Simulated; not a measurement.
# IrRu5: what a guessed cell relaxes into, part 3 of 3

The task: take a trial cell of IrRu5 to zero force and stress.

DFT PBE, scalar-relativistic, plane waves, PAW. The steps go on from the part before.

### Step 5. Final relaxation

The end of the coarse run is made exact in the group found at a tolerance of 0.06 Å and reduced to its primitive cell.

The input, input.yaml:

```yaml
crystal:
  lattice:
    - [2.7201568446, 0.0, 0.0]
    - [0.0, 3.7704604282, 0.0]
    - [0.0, 0.0, 8.1700811226]
  atoms:
    - { symbol: Ru, position: [0.5, 0.5, 0.1702682845] }
    - { symbol: Ru, position: [0.0, 0.0, 0.3341748945] }
    - { symbol: Ru, position: [0.5, 0.5, 0.5] }
    - { symbol: Ru, position: [0.0, 0.0, 0.6658251055] }
    - { symbol: Ru, position: [0.5, 0.5, 0.8297317155] }
    - { symbol: Ir, position: [0.0, 0.0, 0.0] }
basis:
  ecutwfc: 420
kpoints:
  mp_grid: { grid: [14, 10, 6] }
hamiltonian:
  xc: pbe
scf:
  occupations: { method: gaussian, width: 0.1 }
output:
  forces: true
  stress: true
  eigenvalues: true
relax:
  adjacent_minimum: "off"
  f_tol: 0.01
  max_steps: 80
  cell: { stress_tol: 0.05 }
```

Launch:

```
> dft run input.yaml --threads 1 --pin off --max-ram 2560MiB --backend cpu --events-out ev --progress --plain --runs-dir out
```

The program printed:

```text
Warning: RAYON_NUM_THREADS=1 ignored (pool sized by the plan → 1); use --threads N
Engine: dft, x86_64-unknown-linux-gnu
Pseudopotentials: kind: paw
Pseudopotential: Ru, paw, valence charge 16, recommended cutoff 420 eV (normal), Ru.paw
Pseudopotential: Ir, paw, valence charge 17, recommended cutoff 420 eV (normal), Ir.paw
Functional definition: PBE
  parameter kappa = 0.804
  parameter beta = 0.06672455060314922
  exchange = pbe_x(kappa = kappa, mu = beta*pi^2/3)
  correlation = pbe_c(beta = beta)
Crystal: 6 atoms, lattice volume = 83.794 Å³
Basis set: ecut = 420 eV, 1651 PW (Γ), exchange–correlation on 40×54×120 points (8 copies of the dense FFT grid, shifted against one another)
Bands: 59, of which v1, the nominal top of the filled ones, is band 49 counted from 1 (48 counted from 0)
Symmetry: 8 space group operations
Space group: Pmmm (ITA 47), of the structure as read, at distance tolerance 4.4e-5 Å
k-points: 192 of 840
Non-local potential: Ru, projectors of the file, l = 0: 3, l = 1: 2, l = 2: 2, l = 3: 1
Non-local potential: Ir, projectors of the file, l = 0: 3, l = 1: 2, l = 2: 2, l = 3: 1
PAW form: soft (Blöchl's): semilocal exchange-correlation on the pseudo side does not see the compensation charge
PAW one-centre angular grid: Ru, 590 points (default); XC on 64 Gauss nodes
PAW one-centre angular grid: Ir, 590 points (default); XC on 64 Gauss nodes
Initial density: superposition of atomic densities (neutral atoms: chi_scale 0, normalization atom), corrected by the library's trained network
Initial wavefunctions: pseudopotential atomic-orbital guess
Functional: x = pbe(κ = 0.804, μ = 0.2195149727645171), c = pbe(β = 0.06672455060314922)
SCF iter   1: F=—  HF=-41328.410526 eV  |F-HF|=—  |Δ(HF+E_count)|=         —  Δρ=8.50e-3  dr2=1.79e-1  ethr=1.77e-3  ⟨swp⟩=5.4  Hψ=34295  notcnv=0
preconditioner: auto → Kerker (q_TF=auto, 2.796 Å⁻¹)  [metal: Δε(μ)=0.004 eV  Ē_g=5.359 eV  σ=0.100 eV  W_gap=0.02  n_scr=26 (ndim 8)  ℏωp=28.4 eV  f_vac=0.000  D(μ)=5.81/eV (n_scr^D=66)]
SCF iter   2: F=—  HF=-41328.411064 eV  |F-HF|=—  |Δ(HF+E_count)|=   5.38e-4  Δρ=4.66e-3  dr2=6.54e-2  ethr=1.85e-4  ⟨swp⟩=1.0  Hψ=13056  notcnv=0  defer=2
SCF iter   3: F=—  HF=-41328.409162 eV  |F-HF|=—  |Δ(HF+E_count)|=   1.90e-3  Δρ=6.17e-4  dr2=1.75e-3  ethr=6.74e-5  ⟨swp⟩=1.1  Hψ=10866  notcnv=0  defer=2
SCF iter   4: F=—  HF=-41328.409001 eV  |F-HF|=—  |Δ(HF+E_count)|=   1.61e-4  Δρ=1.93e-4  dr2=1.32e-4  ethr=1.80e-6  ⟨swp⟩=2.4  Hψ=19001  notcnv=0  defer=2
SCF iter   5: F=—  HF=-41328.408994 eV  |F-HF|=—  |Δ(HF+E_count)|=   7.54e-6  Δρ=6.00e-5  dr2=2.93e-6  ethr=1.36e-7  ⟨swp⟩=1.6  Hψ=13085  notcnv=0  defer=2
SCF iter   6: F=—  HF=-41328.408995 eV  |F-HF|=—  |Δ(HF+E_count)|=   1.73e-6  Δρ=1.44e-5  dr2=1.57e-7  ethr=3.02e-9  ⟨swp⟩=2.0  Hψ=16086  notcnv=0  defer=2
SCF iter   7: F=-41328.408995 eV  HF=-41328.408995 eV  |F-HF|=4.43e-9  |Δ(HF+E_count)|=   7.67e-9  Δρ=3.36e-6  dr2=1.02e-8  ethr=1.03e-10  ⟨swp⟩=7.7  Hψ=37971  notcnv=0
SCF 1 converged in 7 iterations: F = -41328.408995 eV  dr2 = 1.02e-8
relax step   1: F+E_penalty+E_count = -41328.40899530 eV  Δ(F+E_penalty+E_count) = +0.000e0 eV  max|allowed force component| = 6.758e-2 eV/Å  Δτ_max = 0.0000 Å  P = -0.780 GPa  Ω = 83.794 Å³  (7 SCF iters, dr2 threshold 1.00e-7 eV, accepted)
Crystal: 6 atoms, lattice volume = 83.167 Å³
Basis set: ecut = 420 eV, 1627 PW (Γ), exchange–correlation on 40×54×120 points (8 copies of the dense FFT grid, shifted against one another)
Initial density: handed on by an earlier stage of this run
Initial wavefunctions: those handed on with the density
iter 1 solved again at ethr=5.70e-6 eV; its pass at ethr=3.10e-3 eV (dr2=5.53e-3 eV) is discarded
SCF iter   1: F=—  HF=-41328.410587 eV  |F-HF|=—  |Δ(HF+E_count)|=         —  Δρ=3.79e-3  dr2=4.68e-3  ethr=5.70e-6  ⟨swp⟩=2.7  Hψ=57206  notcnv=0
preconditioner: auto → Kerker (q_TF=auto, 2.799 Å⁻¹)  [metal: Δε(μ)=0.004 eV  Ē_g=5.425 eV  σ=0.100 eV  W_gap=0.02  n_scr=22 (ndim 8)  ℏωp=28.5 eV  f_vac=0.000  D(μ)=5.66/eV (n_scr^D=62)]
SCF iter   2: F=—  HF=-41328.409991 eV  |F-HF|=—  |Δ(HF+E_count)|=   5.95e-4  Δρ=1.92e-3  dr2=1.35e-3  ethr=4.83e-6  ⟨swp⟩=1.0  Hψ=11329  notcnv=0
SCF iter   3: F=—  HF=-41328.409938 eV  |F-HF|=—  |Δ(HF+E_count)|=   5.38e-5  Δρ=2.99e-4  dr2=5.54e-5  ethr=1.40e-6  ⟨swp⟩=1.7  Hψ=15376  notcnv=0
SCF iter   4: F=—  HF=-41328.409889 eV  |F-HF|=—  |Δ(HF+E_count)|=   4.88e-5  Δρ=5.70e-5  dr2=3.61e-6  ethr=5.72e-8  ⟨swp⟩=2.5  Hψ=16915  notcnv=0
iter 5 did not close the SCF: its close was put off for the readings that it lacked (scf_convergence_deferred on its scf_iter line)
SCF iter   5: F=-41328.409888 eV  HF=-41328.409888 eV  |F-HF|=1.25e-7  |Δ(HF+E_count)|=   5.41e-7  Δρ=1.76e-5  dr2=1.99e-7  ethr=3.72e-9  ⟨swp⟩=2.0  Hψ=15768  notcnv=0
SCF iter   6: F=-41328.409888 eV  HF=-41328.409888 eV  |F-HF|=2.18e-9  |Δ(HF+E_count)|=   2.66e-8  Δρ=3.00e-6  dr2=6.40e-9  ethr=2.05e-10  ⟨swp⟩=2.0  Hψ=34310  notcnv=0
SCF 2 converged in 6 iterations: F = -41328.409888 eV  dr2 = 6.40e-9
relax step   2: F+E_penalty+E_count = -41328.40988825 eV  Δ(F+E_penalty+E_count) = -8.929e-4 eV  max|allowed force component| = 8.619e-2 eV/Å  Δτ_max = 0.0085 Å  P = +1.600 GPa  Ω = 83.167 Å³  energy of the carried Pulay correction = +2.801e-4 eV  (6 SCF iters, dr2 threshold 6.00e-7 eV, accepted)
Crystal: 6 atoms, lattice volume = 83.620 Å³
Basis set: ecut = 420 eV, 1631 PW (Γ), exchange–correlation on 40×54×120 points (8 copies of the dense FFT grid, shifted against one another)
iter 1 solved again at ethr=1.79e-6 eV; its pass at ethr=3.10e-3 eV (dr2=1.74e-3 eV) is discarded
SCF iter   1: F=—  HF=-41328.434118 eV  |F-HF|=—  |Δ(HF+E_count)|=         —  Δρ=1.86e-3  dr2=1.37e-3  ethr=1.79e-6  ⟨swp⟩=2.0  Hψ=53940  notcnv=0
preconditioner: auto → Kerker (q_TF=auto, 2.797 Å⁻¹)  [metal: Δε(μ)=0.003 eV  Ē_g=5.381 eV  σ=0.100 eV  W_gap=0.02  n_scr=22 (ndim 8)  ℏωp=28.4 eV  f_vac=0.000  D(μ)=5.76/eV (n_scr^D=66)]
SCF iter   2: F=—  HF=-41328.433963 eV  |F-HF|=—  |Δ(HF+E_count)|=   1.55e-4  Δρ=9.31e-4  dr2=4.07e-4  ethr=1.41e-6  ⟨swp⟩=1.0  Hψ=11328  notcnv=0
SCF iter   3: F=—  HF=-41328.433929 eV  |F-HF|=—  |Δ(HF+E_count)|=   3.44e-5  Δρ=1.48e-4  dr2=1.86e-5  ethr=4.20e-7  ⟨swp⟩=1.0  Hψ=11330  notcnv=0
SCF iter   4: F=—  HF=-41328.433929 eV  |F-HF|=—  |Δ(HF+E_count)|=   6.15e-7  Δρ=2.66e-5  dr2=1.23e-6  ethr=1.92e-8  ⟨swp⟩=2.0  Hψ=16409  notcnv=0
iter 5 did not close the SCF: its close was put off for the readings that it lacked (scf_convergence_deferred on its scf_iter line)
SCF iter   5: F=-41328.433929 eV  HF=-41328.433929 eV  |F-HF|=6.44e-8  |Δ(HF+E_count)|=   7.92e-8  Δρ=7.19e-6  dr2=7.77e-8  ethr=1.27e-9  ⟨swp⟩=2.3  Hψ=17769  notcnv=0
SCF iter   6: F=-41328.433929 eV  HF=-41328.433929 eV  |F-HF|=1.03e-9  |Δ(HF+E_count)|=   5.30e-9  Δρ=2.07e-6  dr2=2.65e-9  ethr=8.01e-11  ⟨swp⟩=1.8  Hψ=32235  notcnv=0
SCF 3 converged in 6 iterations: F = -41328.433929 eV  dr2 = 2.65e-9
relax step   3: F+E_penalty+E_count = -41328.43392912 eV  Δ(F+E_penalty+E_count) = -2.404e-2 eV  max|allowed force component| = 3.378e-2 eV/Å  Δτ_max = 0.0033 Å  P = -0.207 GPa  Ω = 83.620 Å³  energy of the carried Pulay correction = +7.748e-5 eV  (6 SCF iters, dr2 threshold 6.00e-7 eV, accepted)
[... 12 lines left out ...]
relax step   4: F+E_penalty+E_count = -41328.43409646 eV  Δ(F+E_penalty+E_count) = -1.673e-4 eV  max|allowed force component| = 2.122e-2 eV/Å  Δτ_max = 0.0011 Å  P = +0.003 GPa  Ω = 83.564 Å³  energy of the carried Pulay correction = +1.026e-4 eV  (6 SCF iters, dr2 threshold 1.25e-7 eV, accepted)
[... 12 lines left out ...]
relax step   5: F+E_penalty+E_count = -41328.43411459 eV  Δ(F+E_penalty+E_count) = -1.813e-5 eV  max|allowed force component| = 7.075e-3 eV/Å  Δτ_max = 0.0016 Å  P = -0.026 GPa  Ω = 83.571 Å³  energy of the carried Pulay correction = +9.931e-5 eV  (6 SCF iters, dr2 threshold 2.81e-8 eV, accepted)
[... 12 lines left out ...]
relax step   6: F+E_penalty+E_count = -41328.43415192 eV  Δ(F+E_penalty+E_count) = -3.733e-5 eV  max|allowed force component| = 2.093e-3 eV/Å  Δτ_max = 0.0005 Å  P = +0.002 GPa  Ω = 83.564 Å³  energy of the carried Pulay correction = +1.026e-4 eV  (6 SCF iters, dr2 threshold 9.56e-8 eV, accepted)
Initial wavefunctions: pseudopotential atomic-orbital guess (no wavefunctions were taken with the density)
iter 1 solved again at ethr=4.01e-8 eV; its pass at ethr=3.10e-3 eV (dr2=3.89e-5 eV) is discarded
SCF iter   1: F=—  HF=-41328.434026 eV  |F-HF|=—  |Δ(HF+E_count)|=         —  Δρ=8.35e-5  dr2=4.32e-7  ethr=4.01e-8  ⟨swp⟩=3.1  Hψ=66412  notcnv=0
SCF iter   2: F=—  HF=-41328.434005 eV  |F-HF|=—  |Δ(HF+E_count)|=   2.15e-5  Δρ=4.08e-5  dr2=8.37e-8  ethr=4.45e-10  ⟨swp⟩=2.4  Hψ=19714  notcnv=0
SCF iter   3: F=—  HF=-41328.434007 eV  |F-HF|=—  |Δ(HF+E_count)|=   1.70e-6  Δρ=4.83e-6  dr2=2.68e-9  ethr=8.63e-11  ⟨swp⟩=2.7  Hψ=20853  notcnv=0
iter 4 did not close the SCF: its close was put off for the readings that it lacked (scf_convergence_deferred on its scf_iter line)
SCF iter   4: F=-41328.434007 eV  HF=-41328.434007 eV  |F-HF|=7.28e-12  |Δ(HF+E_count)|=   2.06e-8  Δρ=3.76e-7  dr2=3.76e-11  ethr=2.77e-12  ⟨swp⟩=2.1  Hψ=16029  notcnv=0
iter 5 did not close the SCF: its close was put off for the readings that it lacked (scf_convergence_deferred on its scf_iter line)
SCF iter   5: F=-41328.434007 eV  HF=-41328.434007 eV  |F-HF|=2.18e-11  |Δ(HF+E_count)|=    0.00e0  Δρ=1.05e-7  dr2=2.18e-12  ethr=1.00e-12  ⟨swp⟩=1.0  Hψ=11328  notcnv=0
iter 6 did not close the SCF: its close was put off for the readings that it lacked (scf_convergence_deferred on its scf_iter line)
SCF iter   6: F=-41328.434007 eV  HF=-41328.434007 eV  |F-HF|=0.00e0  |Δ(HF+E_count)|=  1.46e-11  Δρ=1.43e-8  dr2=7.61e-14  ethr=1.00e-12  ⟨swp⟩=1.0  Hψ=11328  notcnv=0
iter 7 did not close the SCF: its close was put off for the readings that it lacked (scf_convergence_deferred on its scf_iter line)
SCF iter   7: F=-41328.434007 eV  HF=-41328.434007 eV  |F-HF|=7.28e-12  |Δ(HF+E_count)|=  7.28e-12  Δρ=4.82e-9  dr2=1.19e-14  ethr=1.00e-12  ⟨swp⟩=1.0  Hψ=11328  notcnv=0
SCF iter   8: F=-41328.434007 eV  HF=-41328.434007 eV  |F-HF|=0.00e0  |Δ(HF+E_count)|=  7.28e-12  Δρ=9.39e-10  dr2=3.46e-16  ethr=1.00e-12  ⟨swp⟩=2.0  Hψ=24380  notcnv=0
SCF 7 converged in 8 iterations: F = -41328.434007 eV  dr2 = 3.46e-16
relax step   7: F+E_penalty+E_count = -41328.43400653 eV  Δ(F+E_penalty+E_count) = +1.454e-4 eV  max|allowed force component| = 2.068e-3 eV/Å  Δτ_max = 0.0000 Å  P = +0.004 GPa  Ω = 83.564 Å³  stress off target by 2.64e-2 GPa  SCF on the basis re-selected at this cell (its energy is not comparable with the rows above)  (8 SCF iters)
basis re-selected at this cell: Δ(F+E_penalty+E_count) = +1.454e-4 eV, ΔP = +0.003 GPa vs the last step (what re-selecting the basis moved, of the pressure what is left beyond the Pulay correction that the steps carried, after the strain that the cell walked since its last selection, with what the two solves' SCF thresholds leave and, on support functions, any second-order correction that the steps lacked; it is no measure of the basis error at this ecutwfc). This SCF's stress stands 2.64e-2 GPa from its target on what of the cell is left free (relax.cell.stress_tol is 5.00e-2 GPa) and its largest allowed force component is 2.07e-3 eV/Å (relax.f_tol is 1.00e-2 eV/Å): within both
SCF converged after 8 iterations
Free energy (F): -41328.434007 eV
Harris-Foulkes:  -41328.434007 eV  (|F-HF|=0.00e0)
Internal energy: -41328.405324 eV  (E = F + TS)
E sigma→0 (E₀):  -41328.419665 eV
Entropy (-TS):   -0.028683 eV (-4.780 meV/atom)
Fermi energy:    23.279547 eV
--- Per-component energies (eV) ---
  E_band       = -394.320650
  E_kinetic    = 3190.505934
  E_local      = -7467.970194  (includes V_loc(G=0)·N_el)
  E_nonlocal   = 1788.104288
  E_hartree    = 2465.004445
  E_xc         = -1219.921915
  E_vxc        = -1495.189417  (∫ρ·V_xc dr)
  E_paw        = -26526.796171  (= ΣΔE_a)
  E_vpaw       = -1339.779293  (= ΣTr[D̂ρ^β])
  E_aug_tail   = -0.000857  (compensation charges beyond the density's cutoff)
  E_ewald      = -13557.330854
  E_smearing   = -0.028683  (= −TS)
  E_closure    = -0.000000  (closes the sum)
  Σ components = -41328.434007   (vs F -41328.434007, Δ=0.00e0)
--- Forces (eV/Å), atoms counted from 1 ---
  atom   1  Ru    -0.00000000     0.00000000     0.00206762
  atom   2  Ru    -0.00000000    -0.00000000     0.00022215
  atom   3  Ru    -0.00000000    -0.00000000     0.00000000
  atom   4  Ru     0.00000000     0.00000000    -0.00022215
  atom   5  Ru     0.00000000    -0.00000000    -0.00206762
  atom   6  Ir     0.00000000     0.00000000     0.00000000
  max |Σ_I F_I| component: 4.34e-19 eV/Å
--- Stress (GPa, compression-positive) ---
       -0.009256       0.000000       0.000000
        0.000000      -0.004758       0.000000
        0.000000       0.000000       0.026421
  P = ⅓ Tr σ = 0.0041 GPa (0.041 kbar)
--- Band table (eV; the first three rows and the last of 192) ---
  k-point 0: bands = ["-69.2328", "-49.7190", "-49.6546", "-49.6040", "-49.5380", "-49.5192", "-26.1055", "-26.1021", "-25.8996", "-20.0185", "-19.8340", "-19.8334", "-19.7746", "-19.6598", "-19.5960", "-19.5572", "-19.4743", "-19.3940", "-19.3583", "-19.3082", "-19.2438", "-19.2062", "-19.1980", "-19.1532", "14.7016", "16.7354", "17.0762", "17.4073", "17.7995", "18.1550", "18.4479", "19.2489", "19.2792", "19.3957", "19.7186", "20.4996", "20.5315", "20.5505", "20.7289", "20.7829", "20.8613", "21.0141", "21.6059", "21.7606", "21.8013", "22.1146", "22.5824", "22.7443", "23.0103", "23.0629", "24.0257", "24.1742", "24.3367", "24.4278", "24.8288", "25.3725", "25.3857", "26.5646", "30.2393"]
  k-point 1: bands = ["-69.2328", "-49.7177", "-49.6586", "-49.6000", "-49.5396", "-49.5188", "-26.1055", "-26.1021", "-25.8996", "-20.0185", "-19.8479", "-19.8346", "-19.7787", "-19.6395", "-19.5949", "-19.5458", "-19.4735", "-19.3967", "-19.3594", "-19.3054", "-19.2570", "-19.2077", "-19.1976", "-19.1527", "14.7659", "16.7094", "16.9542", "17.2941", "17.9013", "18.1877", "18.6780", "18.8982", "19.2765", "19.6364", "19.7720", "20.2277", "20.4700", "20.5794", "20.6072", "20.7465", "21.0977", "21.3024", "21.3748", "21.7295", "22.0755", "22.1775", "22.3517", "22.9761", "23.0084", "23.1172", "23.7017", "23.7226", "24.4642", "24.7036", "24.7232", "25.2270", "25.3478", "27.3096", "29.2505"]
  k-point 2: bands = ["-69.2328", "-49.7148", "-49.6662", "-49.5927", "-49.5430", "-49.5182", "-26.1055", "-26.1022", "-25.8996", "-20.0183", "-19.8734", "-19.8356", "-19.7788", "-19.6208", "-19.5925", "-19.5060", "-19.4715", "-19.4018", "-19.3617", "-19.2998", "-19.2898", "-19.2110", "-19.1967", "-19.1518", "14.9246", "16.3758", "16.9829", "17.4271", "17.6731", "18.3147", "18.7061", "18.9815", "19.2914", "19.7890", "19.7979", "20.0486", "20.2628", "20.4847", "20.6586", "20.7692", "21.1106", "21.1267", "21.6956", "22.0075", "22.0773", "22.4084", "22.4564", "22.8777", "23.0104", "23.2966", "23.3064", "23.5450", "23.7383", "24.4347", "24.7670", "25.2381", "26.1880", "28.2330", "28.5008"]
  k-point 191: bands = ["-69.2089", "-49.5813", "-49.5732", "-49.5536", "-49.5280", "-49.5236", "-26.3439", "-26.0650", "-26.0574", "-20.0838", "-20.0757", "-19.9529", "-19.9187", "-19.8204", "-19.8114", "-19.6881", "-19.5452", "-19.4585", "-19.4584", "-19.4298", "-19.4151", "-19.4142", "-19.3175", "-19.3141", "17.3090", "17.3987", "17.8871", "17.9458", "18.0314", "18.4171", "19.3840", "19.5898", "19.6701", "19.7911", "19.8069", "19.9411", "20.0378", "20.0519", "20.7041", "21.1500", "21.1569", "21.2146", "21.7942", "21.8259", "21.9224", "21.9682", "22.5222", "22.7334", "24.6025", "24.7297", "24.7897", "24.8054", "25.3776", "25.4077", "27.4496", "27.6552", "27.7625", "27.7671", "30.7819"]
--- Relaxed structure (6 steps of the walk, 6 accepted, 1 SCFs on fresh bases) ---
  F+E_penalty+E_count = -41328.43400653 eV   max|allowed force component| = 2.068e-3 eV/Å   (the final SCF, on the basis selected at the relaxed cell)
  cell:  # Å, volume = 83.5640 Å³
    - [2.6985881945495014, 0.0, 0.0]
    - [0.0, 3.82200541137427, 0.0]
    - [0.0, 0.0, 8.101984522037055]
  atoms:
    - { symbol: Ru, position: [0.49999999999999994, 0.5, 0.1693151593283825] }
    - { symbol: Ru, position: [-2.1664725046356618e-36, 1.0641549294079768e-36, 0.3348339844863804] }
    - { symbol: Ru, position: [0.49999999999999994, 0.5, 0.49999999999999994] }
    - { symbol: Ru, position: [-2.1664725046356618e-36, 1.0641549294079768e-36, 0.6651660155136194] }
    - { symbol: Ru, position: [0.49999999999999994, 0.5, 0.8306848406716174] }
    - { symbol: Ir, position: [2.2586628239818602e-36, 1.0641549294079768e-36, 2.764665971018724e-22] }
```

It took 11 min on 1 thread of Intel Xeon at 2.50GHz (Skylake/Cascade Lake), shared host; peak memory 0.88 GiB.

The steps of the relaxation:

```csv
step,E - E(step 1) (eV/cell),largest force component (eV/Å),pressure (GPa),volume (Å³)
1,0.0000,0.0676,-0.78,83.79
2,-0.0009,0.0862,1.60,83.17
3,-0.0249,0.0338,-0.21,83.62
4,-0.0251,0.0212,0.00,83.56
5,-0.0251,0.0071,-0.03,83.57
6,-0.0252,0.0021,0.00,83.56
7,-0.0250,0.0021,0.00,83.56
```

Step 1 is the start. Step 7 repeats the geometry before it on a plane-wave basis chosen anew for that cell, so its energy need not be comparable with the rows above.

|  | before | after | change |
| --- | --- | --- | --- |
| a (Å) | 2.720 | 2.699 | -0.8 % |
| b (Å) | 3.770 | 3.822 | +1.4 % |
| c (Å) | 8.170 | 8.102 | -0.8 % |
| volume (Å³/atom) | 13.97 | 13.93 | -0.3 % |
| shortest distance (Å) | 2.683 | 2.676 | -0.2 % |
| space group (0.01 Å) | Pmmm | Pmmm | same |

The run keeps the 8 symmetry operations of the start, so it could not have lowered the symmetry.

### Step 6. Results

What follows sums up all 3 parts. Changes of volume or cell count from the first structure of part 1.

```
                              quantity                                                                      value
symmetry at the end (tolerance 0.05 Å)                                                  space group Pmmm (No. 47)
                     conventional cell  a = 2.699 Å, b = 3.822 Å, c = 8.102 Å, α = 90.00°, β = 90.00°, γ = 90.00°
                                volume                                                              13.93 Å³/atom
              energy over the elements                                                              +0.06 eV/atom
                       gap on the mesh                                                               none (metal)
```

In words: The space group Pmmm (No. 47) is kept, and the volume per atom grows by 3.1 % from the first guess. With a positive formation energy it can't be a ground state. No finished test with a distortion of lower symmetry is shown, so the end may be a saddle point. Spin-orbit coupling is left out for Ir. Other magnetic orders were not searched.
